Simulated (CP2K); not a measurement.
**CH4AlBrOS (SMILES C[O][Al]([SH])[Br]) at GFN2-xTB**

What is the energy change on altering one bond length of CH4AlBrOS at GFN2-xTB? 

The results are computed with CP2K 2026.2.

3 further runs of the same task are left out: 2 that didn't finish, 1 set aside as unsound or not needed.

### Step 1. Starting point

CH4AlBrOS has 9 atoms, charge 0, and is taken as a singlet. As SMILES, `C[O][Al]([SH])[Br]`. Geometry: relaxed at PBE0-D4/def2-TZVP. This is one conformer, not always the lowest.

Bond lengths: C1–O2 1.401 Å, O2–Al3 1.671 Å, Al3–S4 2.162 Å, Al3–Br5 2.246 Å, C1–H6 1.094 Å, C1–H7 1.096 Å, C1–H8 1.094 Å, S4–H9 1.346 Å. Some angles: C1–O2–Al3 136.0°, O2–Al3–S4 119.6°, O2–Al3–Br5 120.8°, S4–Al3–Br5 119.6°, O2–C1–H6 109.8°, O2–C1–H7 112.3°, O2–C1–H8 109.8°, Al3–S4–H9 91.4°, H6–C1–H7 108.3°, H6–C1–H8 108.2°.

### Step 2. A single-point energy at GFN2-xTB

Contents of molecule.xyz:

```xyz
9

C      0.325700    -1.577600    -0.234100
O     -0.194900    -0.374600     0.260700
Al    -0.008400     1.249800    -0.086200
S     -1.107100     2.718900     1.057200
Br     1.370000     1.923800    -1.726800
H     -0.488600    -2.212300    -0.596200
H      1.030800    -1.418000    -1.057500
H      0.845900    -2.112800     0.565900
H     -1.684900     1.756500     1.800000
```

Contents of run.inp:

```
&GLOBAL
  PROJECT run
  RUN_TYPE ENERGY
  PRINT_LEVEL MEDIUM
&END

&FORCE_EVAL
  METHOD Quickstep
  &DFT
    &QS
      METHOD XTB
      EPS_DEFAULT 1.0E-10
      &XTB
        GFN_TYPE TBLITE
        &TBLITE
          METHOD GFN2
        &END
        CHECK_ATOMIC_CHARGES F
      &END
    &END
    &POISSON
      PERIODIC NONE
      POISSON_SOLVER ANALYTIC
    &END
    &SCF
      SCF_GUESS ATOMIC
      EPS_SCF 1.0E-07
      MAX_SCF 150
      ADDED_MOS 8
      &DIAGONALIZATION
        ALGORITHM STANDARD
      &END
      &MIXING
        METHOD DIRECT_P_MIXING
        ALPHA 0.4
      &END
      &SMEAR ON
        METHOD FERMI_DIRAC
        ELECTRONIC_TEMPERATURE [K] 300
      &END
    &END
    &PRINT
      &MOMENTS
        PERIODIC F
        REFERENCE COM
        MAX_MOMENT 1
      &END
      &MO ON
        ENERGIES T
        OCCUPATION_NUMBERS T
        NDIGITS 6
        &EACH
          QS_SCF 0
        &END
        ADD_LAST NUMERIC
      &END
      &HIRSHFELD OFF
      &END
    &END
  &END
  &SUBSYS
    &CELL
      ABC 11.1 12.9 11.5
      PERIODIC NONE
    &END
    &TOPOLOGY
      COORD_FILE_NAME molecule.xyz
      COORD_FILE_FORMAT XYZ
      &CENTER_COORDINATES
      &END
    &END
  &END
&END
```

Started as:

```sh
OMP_NUM_THREADS=1 cp2k.psmp run.inp > run.out
```

Standard output:

```text
CP2K| version string:                                       CP2K version 2026.2
[...]
 GLOBAL| Method name                                                        CP2K
[...]
 GLOBAL| Run type                                                         ENERGY
[...]
                             - Atoms:                                          9
[...]
                             - Spherical basis functions:                     39
[...]
 Number of electrons:                                                         30
[...]
  *** SCF run converged in    23 steps ***
[...]
  Fermi energy:                                                -0.30721563758633
[...]
 TB_DIPOLE| Moment [Debye]         -0.44247378      -2.12645960       0.68885273
 TB_DIPOLE| Derivative [a.u.]       0.00000000       0.00000000       0.00000000
[...]
 ENERGY| Total FORCE_EVAL ( QS ) energy [hartree]            -16.798495199508867
[...]
```

It took 0.95 s on 1 thread of Intel Xeon 6975P-C (Granite Rapids), shared host; peak memory 0.19 GiB.

### Step 3. The distorted shape, same level

Contents of molecule.xyz:

```xyz
9

C      0.260423    -2.146161    -0.112681
O     -0.260177    -0.943161     0.382119
Al    -0.008400     1.249800    -0.086200
S     -1.107100     2.718900     1.057200
Br     1.370000     1.923800    -1.726800
H     -0.553877    -2.780861    -0.474781
H      0.965523    -1.986561    -0.936081
H      0.780623    -2.681361     0.687319
H     -1.684900     1.756500     1.800000
```

Contents of gas.inp:

```
&FORCE_EVAL
  METHOD QS
  &DFT
    &QS
      METHOD XTB
      EPS_DEFAULT 1.0E-10
      &XTB
        GFN_TYPE TBLITE
        &TBLITE
          METHOD GFN2
        &END TBLITE
        CHECK_ATOMIC_CHARGES F
      &END XTB
    &END QS
    &POISSON
      PERIODIC NONE
      POISSON_SOLVER ANALYTIC
    &END POISSON
    &SCF
      SCF_GUESS ATOMIC
      EPS_SCF 1.0E-07
      MAX_SCF 150
      ADDED_MOS 8
      &DIAGONALIZATION
        ALGORITHM STANDARD
      &END DIAGONALIZATION
      &MIXING
        METHOD DIRECT_P_MIXING
        ALPHA 0.4
      &END MIXING
      &SMEAR ON
        METHOD FERMI_DIRAC
        ELECTRONIC_TEMPERATURE [K] 300
      &END SMEAR
    &END SCF
    &PRINT
      &MOMENTS
        PERIODIC F
        REFERENCE COM
        MAX_MOMENT 1
      &END MOMENTS
      &MO ON
        ENERGIES T
        OCCUPATION_NUMBERS T
        NDIGITS 6
        &EACH
          QS_SCF 0
        &END EACH
        ADD_LAST NUMERIC
      &END MO
      &HIRSHFELD OFF
      &END HIRSHFELD
    &END PRINT
  &END DFT
  &SUBSYS
    &CELL
      ABC 11.1 13.5 11.5
      PERIODIC NONE
    &END CELL
    &TOPOLOGY
      COORD_FILE_NAME molecule.xyz
      COORD_FILE_FORMAT XYZ
      &CENTER_COORDINATES
      &END CENTER_COORDINATES
    &END TOPOLOGY
  &END SUBSYS
&END FORCE_EVAL

&GLOBAL
  PROJECT gas
  RUN_TYPE ENERGY
  PRINT_LEVEL MEDIUM
&END GLOBAL
```

Started as:

```sh
OMP_NUM_THREADS=1 cp2k.psmp -i gas.inp -o gas.out
```

Standard output:

```text
CP2K| version string:                                       CP2K version 2026.2
[...]
 GLOBAL| Method name                                                        CP2K
[...]
 GLOBAL| Run type                                                         ENERGY
[...]
                             - Atoms:                                          9
[...]
                             - Spherical basis functions:                     39
[...]
 Number of electrons:                                                         30
[...]
  *** SCF run converged in    28 steps ***
[...]
  Fermi energy:                                                -0.34494984570521
[...]
 TB_DIPOLE| Moment [Debye]         -0.55230941       0.61342671       0.58953889
 TB_DIPOLE| Derivative [a.u.]       0.00000000       0.00000000       0.00000000
[...]
 ENERGY| Total FORCE_EVAL ( QS ) energy [hartree]            -16.734096375827932
[...]
```

It took 0.97 s on 1 thread of Intel Xeon 6975P-C (Granite Rapids), shared host; peak memory 0.19 GiB.

### Step 4. What came out

Level: GFN2-xTB.

| quantity | value |
| --- | --- |
| first shape: total energy | -16.79850 Eh |
| first shape: dipole moment (from atomic charges alone) | 2.28 D |
| first shape: HOMO energy | -11.29 eV |
| first shape: LUMO energy | -7.46 eV |
| first shape: HOMO–LUMO gap | 3.82 eV |
| distorted shape: total energy | -16.73410 Eh |
| distorted shape: dipole moment (from atomic charges alone) | 1.01 D |
| distorted shape: HOMO energy | -10.96 eV |
| distorted shape: LUMO energy | -8.49 eV |
| distorted shape: HOMO–LUMO gap | 2.47 eV |
| energy change with the O2–Al3 bond stretched from 1.671 to 2.257 Å | 1.752 eV |

With the O2–Al3 bond stretched from 1.671 to 2.257 Å the energy rises by 1.75 eV (40 kcal/mol). The first shape isn't relaxed at this level, so the change isn't measured from a minimum. The dipole (first shape) comes from point charges on the atoms alone, without atomic dipoles, so it is partial. The dipole (distorted shape) comes from point charges on the atoms alone, without atomic dipoles, so it is partial.
